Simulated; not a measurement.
# MnB2W2: the cost of one run

Computed with an electronic-structure code (DFT PBE, scalar-relativistic, plane waves, PAW, unless a step's input says otherwise).

## Step 1: The starting structure

It takes space group Cmmm (No. 65, orthorhombic). Conventional cell: a = 3.345 Å, b = 5.843 Å, c = 6.339 Å, α = 90.00°, β = 90.00°, γ = 90.00°. Mn (site symmetry mmm) has 6 B at 1.88 to 1.97 Å as nearest neighbours. Around B (site symmetry m2m) lie 3 B at 1.87 to 2.08 Å and 3 Mn at 1.88 to 1.97 Å and 2 W at 2.39 Å. Around W (site symmetry mm2) lie 1 W at 2.03 Å and 2 B at 2.39 Å.

Structure file:

```xyz
5
Lattice="1.6723 -2.9217 0.0000 1.6723 2.9217 0.0000 0.0000 0.0000 6.3392" Properties=species:S:1:pos:R:3 pbc="T T T"
Mn    1.6723    0.0000    3.1696
B     1.6723    1.8831    3.1696
B     1.6723   -1.8831    3.1696
W     0.0000    0.0000    5.3226
W     0.0000    0.0000    1.0166
```

A structure generator made this guess: random cell by space group and Wyckoff sites (Cmmm, No. 65). Lengths come from tabulated atomic sizes and are only a guess.

## Step 2: Probe: one point on a coarse mesh

input.yaml

```yaml
crystal:
  lattice:
    - [1.67228806, -2.92170773, 0.0]
    - [1.67228806, 2.92170773, 0.0]
    - [0.0, 0.0, 6.33920428]
  atoms:
    - { symbol: Mn, position: [0.5, 0.5, 0.5], spin: 4.0 }
    - { symbol: B, position: [0.17773469, 0.82226531, 0.5] }
    - { symbol: B, position: [0.82226531, 0.17773469, 0.5] }
    - { symbol: W, position: [0.0, 0.0, 0.83963396] }
    - { symbol: W, position: [0.0, 0.0, 0.16036604] }
basis:
  ecutwfc: 420
kpoints:
  mp_grid: { grid: [6, 6, 4] }
hamiltonian:
  xc: pbe
scf:
  occupations: { method: gaussian, width: 0.1 }
  lower_state_search: "off"
output:
  forces: true
  stress: true
  eigenvalues: true
  populations: true
magnetization:
  spin_polarized: true
```

On the command line:

```sh
$ dft run input.yaml --threads 1 --pin off --max-ram 2560MiB --backend cpu --events-out ev --progress --plain --runs-dir out
```

Q: Estimate wall time and peak memory on 1 thread of Intel Xeon 6975P-C (Granite Rapids), shared host.

About 9.3 s, with a peak of 0.48 GiB.
